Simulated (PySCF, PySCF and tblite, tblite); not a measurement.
# C₉H₁₂: telling isomers apart by computed NMR, part 3 of 3

PySCF and tblite. Atoms count from 0.

### 12 Shieldings, isomer A, conformer 1: OLYP/def2-SVP

Job settings and geometry (Å):

```
{"job": {"xc": "OLYP", "basis": "def2-SVP", "grid": 1, "scf": {"aux": "def2-universal-jkfit"}, "kind": "nmr", "pop": false}, "charge": 0, "multiplicity": 1}
C     -3.002110     0.524225     0.538671
C     -2.343022    -0.530791    -0.352041
C     -0.850968    -0.355941    -0.358393
C     -0.236506     0.478874    -1.282129
C      1.132526     0.670556    -1.263839
C      1.927895     0.034862    -0.319328
C      3.409735     0.259279    -0.286179
C      1.312651    -0.797964     0.606266
C     -0.056477    -0.989420     0.587764
H     -4.082607     0.398866     0.544238
H     -2.769485     1.523098     0.176087
H     -2.636776     0.438433     1.559715
H     -2.597681    -1.525537     0.019866
H     -2.731114    -0.436702    -1.368521
H     -0.837063     0.980615    -2.028145
H      1.591432     1.321800    -1.994751
H      3.925883    -0.612423     0.109815
H      3.792274     0.474236    -1.281454
H      3.644050     1.109736     0.355507
H      1.913448    -1.304206     1.349087
H     -0.515005    -1.644653     1.315497
```

Standard output:

```text
final grid: 76288 points
cycle   1  E = -349.6873029381  dE =  8.741e-01  |g| = 5.852e-01  |ddm| = 5.447e+00
cycle   2  E = -349.5987583419  dE =  8.854e-02  |g| = 8.142e-01  |ddm| = 2.212e+00
cycle   3  E = -349.7950653382  dE = -1.963e-01  |g| = 6.055e-02  |ddm| = 1.392e+00
cycle   4  E = -349.7954226674  dE = -3.573e-04  |g| = 4.773e-02  |ddm| = 1.576e-01
cycle   5  E = -349.7960022789  dE = -5.796e-04  |g| = 1.503e-02  |ddm| = 7.241e-02
cycle   6  E = -349.7960572142  dE = -5.494e-05  |g| = 6.513e-03  |ddm| = 2.558e-02
cycle   7  E = -349.7960684885  dE = -1.127e-05  |g| = 1.095e-03  |ddm| = 8.075e-03
cycle   8  E = -349.7960687711  dE = -2.826e-07  |g| = 3.753e-04  |ddm| = 1.976e-03
cycle   9  E = -349.7960688057  dE = -3.456e-08  |g| = 8.660e-05  |ddm| = 4.477e-04
cycle  10  E = -349.7960688076  dE = -1.881e-09  |g| = 2.291e-05  |ddm| = 1.744e-04
cycle  11  E = -349.7960688077  dE = -7.287e-11  |g| = 1.575e-05  |ddm| = 4.522e-05
converged SCF energy = -349.7960688077

GIAO shielding tensors (ppm)
atom      isotropic    diamagn.    paramagn.     s11        s22        s33       span
  0 C      170.423     243.780     -73.356    160.093    160.701    190.477     30.384
  1 C      157.061     247.680     -90.619    142.101    153.605    175.475     33.374
  2 C       58.070     261.757    -203.687    -20.800     13.983    181.029    201.829
  3 C       71.211     252.053    -180.841    -18.919     62.602    169.952    188.871
  4 C       70.262     250.309    -180.046    -20.081     61.794    169.073    189.154
  5 C       64.374     259.899    -195.525    -21.604     32.014    182.711    204.315
  6 C      168.614     244.657     -76.043    147.385    165.743    192.714     45.329
  7 C       70.256     251.260    -181.004    -20.062     61.801    169.030    189.092
  8 C       71.196     252.980    -181.785    -18.953     62.620    169.920    188.874
  9 H       30.554      26.045       4.509     26.999     27.004     37.659     10.660
 10 H       30.842      31.354      -0.512     26.620     30.474     35.432      8.812
 11 H       30.842      31.645      -0.803     26.624     30.471     35.432      8.808
 12 H       29.277      30.674      -1.397     25.410     28.571     33.849      8.438
 13 H       29.276      30.263      -0.987     25.411     28.569     33.848      8.437
 14 H       24.760      35.441     -10.681     21.352     23.478     29.450      8.098
 15 H       24.744      34.473      -9.728     21.275     23.842     29.117      7.843
 16 H       29.704      28.363       1.342     24.964     29.408     34.741      9.776
 17 H       29.699      28.050       1.649     24.959     29.402     34.737      9.779
 18 H       29.248      28.728       0.521     26.286     26.607     34.852      8.566
 19 H       24.746      35.022     -10.276     21.276     23.848     29.115      7.839
 20 H       24.758      35.999     -11.242     21.351     23.476     29.446      8.094
```

It took 27 s on 1 thread of Arm Neoverse V1, shared host.

Key values: HOMO -5.45 eV, LUMO -0.62 eV; dipole 0.13 D.

### 13 Single-point energy, isomer A, conformer 1: LC-wPBE/cc-pVDZ

Changed since step 12:

```diff
@@ -1,2 +1,2 @@
-{"job": {"xc": "OLYP", "basis": "def2-SVP", "grid": 1, "scf": {"aux": "def2-universal-jkfit"}, "kind": "nmr", "pop": false}, "charge": 0, "multiplicity": 1}
+{"job": {"xc": "LC-wPBE", "basis": "cc-pVDZ", "kind": "sp"}, "charge": 0, "multiplicity": 1}
 C     -3.002110     0.524225     0.538671
```

Standard output:

```text
coarse grid: 17216 points
cycle   1  E = -349.9218771903  dE =  2.060e+00  |g| = 2.776e-01  |ddm| = 8.461e+00
cycle   2  E = -349.9490680703  dE = -2.719e-02  |g| = 9.653e-02  |ddm| = 9.494e-01
cycle   3  E = -349.9514667724  dE = -2.399e-03  |g| = 4.202e-02  |ddm| = 2.661e-01
cycle   4  E = -349.9519527826  dE = -4.860e-04  |g| = 5.842e-03  |ddm| = 1.102e-01
cycle   5  E = -349.9519614589  dE = -8.676e-06  |g| = 2.132e-03  |ddm| = 1.406e-02
final grid: 165336 points
cycle   6  E = -349.9639549115  dE = -6.275e-05  |g| = 5.124e-03  |ddm| = 8.379e-02
cycle   7  E = -349.9639599544  dE = -5.043e-06  |g| = 3.457e-03  |ddm| = 1.686e-02
cycle   8  E = -349.9639629310  dE = -2.977e-06  |g| = 5.382e-04  |ddm| = 6.512e-03
cycle   9  E = -349.9639629084  dE =  2.264e-08  |g| = 3.022e-04  |ddm| = 1.402e-03
cycle  10  E = -349.9639630181  dE = -1.097e-07  |g| = 2.919e-05  |ddm| = 5.521e-04
cycle  11  E = -349.9639630184  dE = -3.015e-10  |g| = 9.485e-06  |ddm| = 8.078e-05
converged SCF energy = -349.9639630184
```

It took 32 s on 1 thread of Arm Neoverse V1, shared host.

Key values: HOMO -9.00 eV, LUMO 2.29 eV; dipole 0.13 D.

### 14 Boltzmann average, isomer A: properties at OLYP/def2-SVP

Job settings and geometry (Å):

```
{"job": {"study": "conf", "smiles": "CCc1ccc(C)cc1", "search": {"seed": 1806, "n_embed": 60, "ff_keep": 14, "window": 2.5, "nmax": 6, "temps": [250, 298.15, 350], "t_ref": 298.15, "order": 0.0005}, "level": {"nmr": {"xc": "OLYP", "basis": "def2-SVP", "grid": 1, "scf": {"aux": "def2-universal-jkfit"}}, "sp": {"xc": "LC-wPBE", "basis": "cc-pVDZ"}, "change": "OLYP/def2-SVP; energies LC-wPBE/cc-pVDZ; grid level 1; aux def2-universal-jkfit"}, "kind": "conf"}, "charge": 0, "multiplicity": 1}
C     -3.002110     0.524225     0.538671
C     -2.343022    -0.530791    -0.352041
C     -0.850968    -0.355941    -0.358393
C     -0.236506     0.478874    -1.282129
C      1.132526     0.670556    -1.263839
C      1.927895     0.034862    -0.319328
C      3.409735     0.259279    -0.286179
C      1.312651    -0.797964     0.606266
C     -0.056477    -0.989420     0.587764
H     -4.082607     0.398866     0.544238
H     -2.769485     1.523098     0.176087
H     -2.636776     0.438433     1.559715
H     -2.597681    -1.525537     0.019866
H     -2.731114    -0.436702    -1.368521
H     -0.837063     0.980615    -2.028145
H      1.591432     1.321800    -1.994751
H      3.925883    -0.612423     0.109815
H      3.792274     0.474236    -1.281454
H      3.644050     1.109736     0.355507
H      1.913448    -1.304206     1.349087
H     -0.515005    -1.644653     1.315497
```

Standard output:

```text
conformer  sym    E(xTB)   E(DFT)   G(298.15 K)  weight  dipole/D
    1     Cs      0.000    0.000    0.000   1.0000    0.135

mean shielding (ppm) by class
class atoms           250 K   298.15 K      350 K
  0 C  0            170.423    170.423    170.423
  1 C  1            157.061    157.061    157.061
  2 C  2             58.071     58.071     58.071
  3 C  3,8           71.204     71.204     71.204
  4 C  4,7           70.259     70.259     70.259
  5 C  5             64.374     64.374     64.374
  6 C  6            168.614    168.614    168.614
  7 H  9,10,11       30.746     30.746     30.746
  8 H  12,13         29.276     29.276     29.276
  9 H  14,20         24.759     24.759     24.759
 10 H  15,19         24.745     24.745     24.745
 11 H  16,17,18      29.551     29.551     29.551
```

It took 59 s on 1 thread of Arm Neoverse V1, shared host. This counts the runs that the step sums up.

Against the first level, at 298 K (shifts, ppm; largest changes first):

```
       atoms  PBE0/6-31G*  OLYP/def2-SVP  change
          C1         32.6           34.9    +2.3
      C4, C7        123.3          121.7    -1.7
      C3, C8        122.3          120.7    -1.5
          C2        134.7          133.9    -0.8
          C5        128.4          127.6    -0.8
          C6         22.9           23.3    +0.4
          C0         21.2           21.5    +0.3
    H14, H20         7.24           7.06   -0.18
    H15, H19         7.24           7.07   -0.17
H9, H10, H11         1.24           1.07   -0.16
```

Weights: from PBE0/6-31G* energies 1: 100 %; from LC-wPBE/cc-pVDZ energies 1: 100 % (with a dispersion term where the level has one and the same thermal terms, so they don't follow from the SCF energies alone). Times: 25 s and 59 s.

### 15 The test of assignment

Job settings and geometry (Å):

```
{"job": {"study": "set", "relation": "regioisomers", "members": [{"smiles": "[CH3:1][CH2:2][c:3]1[cH:4][cH:5][c:6]([CH3:7])[cH:8][cH:9]1"}, {"smiles": "[CH3:1][CH2:2][c:3]1[cH:4][cH:5][cH:6][cH:7][c:8]1[CH3:9]"}, {"smiles": "[CH3:1][CH2:2][c:3]1[cH:4][cH:5][cH:6][c:7]([CH3:8])[cH:9]1"}], "charge": 0, "search": {"seed": 1806, "n_embed": 60, "ff_keep": 14, "window": 2.5, "nmax": 6, "temps": [250, 298.15, 350], "t_ref": 298.15, "order": 0.0005}, "level": {"nmr": {"xc": "PBE0", "basis": "6-31G*"}}, "dp4": {"C": [2.0, 10], "H": [0.15, 10]}, "second_levels": [{"nmr": {"xc": "OLYP", "basis": "def2-SVP", "grid": 1, "scf": {"aux": "def2-universal-jkfit"}}, "wide": true, "sp": {"xc": "LC-wPBE", "basis": "cc-pVDZ"}, "change": "OLYP/def2-SVP; energies LC-wPBE/cc-pVDZ; grid level 1; aux def2-universal-jkfit"}], "kind": "set"}, "charge": 0, "multiplicity": 1}
C     -3.002110     0.524225     0.538671
C     -2.343022    -0.530791    -0.352041
C     -0.850968    -0.355941    -0.358393
C     -0.236506     0.478874    -1.282129
C      1.132526     0.670556    -1.263839
C      1.927895     0.034862    -0.319328
C      3.409735     0.259279    -0.286179
C      1.312651    -0.797964     0.606266
C     -0.056477    -0.989420     0.587764
H     -4.082607     0.398866     0.544238
H     -2.769485     1.523098     0.176087
H     -2.636776     0.438433     1.559715
H     -2.597681    -1.525537     0.019866
H     -2.731114    -0.436702    -1.368521
H     -0.837063     0.980615    -2.028145
H      1.591432     1.321800    -1.994751
H      3.925883    -0.612423     0.109815
H      3.792274     0.474236    -1.281454
H      3.644050     1.109736     0.355507
H      1.913448    -1.304206     1.349087
H     -0.515005    -1.644653     1.315497
```

Standard output:

```text
isomer  G rel   conformers  SMILES
A     0.578      1   CCc1ccc(C)cc1
B     1.230      2   CCc1ccccc1C
C     0.000      1   CCc1cccc(C)c1

signals of isomer A at the second level: probabilities [0.98151, 0.01243, 0.00606]
```

The 3 candidates (regioisomers), with energies and dipoles from their ensembles above, at 298 K; shieldings at PBE0/6-31G*:

| isomer | SMILES | conformers | ΔE | ΔG | μ rms (D) |
| --- | --- | --- | --- | --- | --- |
| A | CCc1ccc(C)cc1 | 1 | 0.13 | 0.58 | 0.12 |
| B | CCc1ccccc1C | 2 | 0.43 | 1.23 | 0.55 |
| C | CCc1cccc(C)c1 | 1 | 0.00 | 0.00 | 0.31 |

Energies in kcal/mol.

The signals of isomer A, computed at a second level (OLYP/def2-SVP), stand in for a spectrum. The test takes 9 C values, 12 H values (hydrogens on carbon alone). Each candidate's shieldings are matched to them as sorted lists by a straight-line fit, or by a shift alone where signals are few or close (slope 1; a small slope inflates the errors), and the errors are weighed by Student-t tails (C: width 2.0 ppm, H: width 0.15 ppm).

```
candidate  C slope  C mean error  C largest  H slope  H mean error  H largest  P(C)  P(H)  P(all)
        A     1.02           0.6        1.5     1.01          0.03       0.06  88.9  72.6    98.2
        B     1.05           1.0        2.3     1.01          0.06       0.10   8.9   9.1     1.2
        C     1.02           1.3        2.6     0.99          0.05       0.15   2.2  18.2     0.6
```

Errors in ppm, probabilities in per cent.

### 16 What came out

What follows sums up all 3 parts.

| quantity | value |
| --- | --- |
| conformers, isomer A | 1; the first in weight is no. 1 (Cs), 100 % at 298 K |
| root-mean-square dipole, isomer A | 0.12 D |
| averaged 13C shifts, isomer A (PBE0/6-31G*) | 134.7, 128.4, 123.3, 122.3, 32.6, 22.9, 21.2 ppm |
| averaged 1H shifts, isomer A (PBE0/6-31G*) | 7.24, 7.24, 2.68, 2.33, 1.24 ppm |
| conformers, isomer B | 2; the first in weight is no. 1 (C1), 81 % at 298 K |
| root-mean-square dipole, isomer B | 0.55 D |
| averaged 13C shifts, isomer B (PBE0/6-31G*) | 135.0, 128.4, 124.6, 122.5, 120.7, 120.1, 29.1, 21.8, 17.4 ppm |
| averaged 1H shifts, isomer B (PBE0/6-31G*) | 7.31, 7.29, 7.25, 7.22, 2.76, 2.32, 1.27 ppm |
| conformers, isomer C | 1; the first in weight is no. 1 (C1), 100 % at 298 K |
| root-mean-square dipole, isomer C | 0.31 D |
| averaged 13C shifts, isomer C (PBE0/6-31G*) | 137.6, 131.4, 122.8, 122.8, 120.4, 119.4, 32.9, 23.2, 21.1 ppm |
| averaged 1H shifts, isomer C (PBE0/6-31G*) | 7.33, 7.13, 7.13, 7.10, 2.70, 2.35, 1.25 ppm |
| lowest in free energy | isomer C |
| signals of A (OLYP/def2-SVP) | best fit A, 98 % |

What this shows: The search found one conformer for isomer A in the window, so the averages are its own values. Conformer 1 leads for isomer B with 81 % at 298 K, and its share goes from 83 % at 250 K to 80 % at 350 K. Among conformers of isomer B over 5 %, C0 differs by 5.6 ppm, while the average moves by 0.1 ppm from 250 to 350 K. The search found one conformer for isomer C in the window, so the averages are its own values. Between PBE0/6-31G* and OLYP/def2-SVP, C1 of isomer A changes most, by 2.3 ppm. The test names the right isomer, A, with 98 %. The stand-in spectrum is computed, so it shares geometries and errors with the candidates; a measured one would test harder.
